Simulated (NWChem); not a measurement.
C₂H₅O₂ cation; SMILES [OH+]=C(C)O

```xyz
9

C      0.0256    -1.4224     0.0030
C     -0.0073     0.0532     0.0086
O     -1.1427     0.6432    -0.1134
O      1.0367     0.8137     0.0993
H      0.8412    -1.8164     0.6399
H     -0.9534    -1.8287     0.3175
H      0.2104    -1.7593    -1.0435
H     -1.0662     1.6308    -0.1323
H      1.8844     0.3202     0.1937
```
Atoms are numbered in this order, from 1.

Program: NWChem. Coordinates come from a PBE-D3(BJ)/def2-SVP optimisation. Level: M05-2X/def2-SVP with SMD (1 M gas to 1 M solution), gas-phase geometry. Reactions with the solvent are ignored.

Q: Among these, which solvent gives the highest value of “solvation free energy (kcal/mol)”?
(A) dimethyl sulfoxide
(B) ethyl acetate
(C) toluene
(D) diethyl ether

A: C, toluene. Values: dimethyl sulfoxide -64.1; ethyl acetate -55.3; diethyl ether -51.2; toluene -38.9
